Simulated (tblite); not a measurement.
# C5H17NSi3: the cost of one run

The runs use tblite 0.8.0 and PySCF 2.14.0, with density-fitted response routines of our own; the level of theory stands in each step. All values are computed, except where a source is named. Atoms are numbered from 0 throughout.

## 1. The starting structure

26 atoms, charge 0, multiplicity 1; geometry from: force field or distance geometry start.

Bonds of the start (Å): Si0–C1 1.83, C1–Si2 1.82, C1–Si3 1.82, Si3–N4 1.71, N4–C5 1.47, C5–C6 1.52, C6–C7 1.52, C7–C8 1.52, C8–N4 1.47, Si0–H9 1.49, Si0–H10 1.49, Si0–H11 1.49, C1–H12 1.10, Si2–H13 1.49, Si2–H14 1.48, Si2–H15 1.49, Si3–H16 1.48, Si3–H17 1.49, C5–H18 1.10, C5–H19 1.09, C6–H20 1.09, C6–H21 1.09, C7–H22 1.10, C7–H23 1.08, C8–H24 1.10, C8–H25 1.10.

## 2. Optimising the geometry with GFN2-xTB

What the job is given:

```
{"job": {"kind": "relax", "xc": "GFN2-xTB", "basis": "xTB"}, "charge": 0, "multiplicity": 1}
Si    -3.537600     0.713800     0.503600
C     -1.821500     0.887200    -0.094000
Si    -1.865800     0.854800    -1.909000
Si    -0.925400    -0.594000     0.479200
N      0.762500    -0.471400     0.258300
C      1.649700    -1.622600     0.070400
C      2.990200    -0.996400    -0.288500
C      3.049400     0.222200     0.615200
C      1.591500     0.632100     0.769000
H     -3.602700     0.730500     1.992500
H     -4.369500     1.868800     0.055700
H     -4.211700    -0.530700     0.036500
H     -1.370300     1.806400     0.303000
H     -2.482100    -0.379200    -2.466700
H     -0.527900     1.030800    -2.504700
H     -2.671900     2.008600    -2.405800
H     -1.366600    -1.845500    -0.174500
H     -1.084000    -0.797600     1.947900
H      1.736400    -2.194200     1.010000
H      1.324700    -2.292800    -0.718600
H      2.996400    -0.687100    -1.333700
H      3.828600    -1.676500    -0.114300
H      3.465500    -0.050700     1.600000
H      3.658000     1.005300     0.186800
H      1.395700     1.553300     0.195800
H      1.367300     0.847700     1.829100
```

Run with:

```bash
$ OMP_NUM_THREADS=1 python probes_run.py task.json out
```

One launch serves the whole session: the jobs run in the order shown.

**Question.** How long does this first job take on 1 thread of Arm Neoverse V2, shared host?

About 1.3 s.
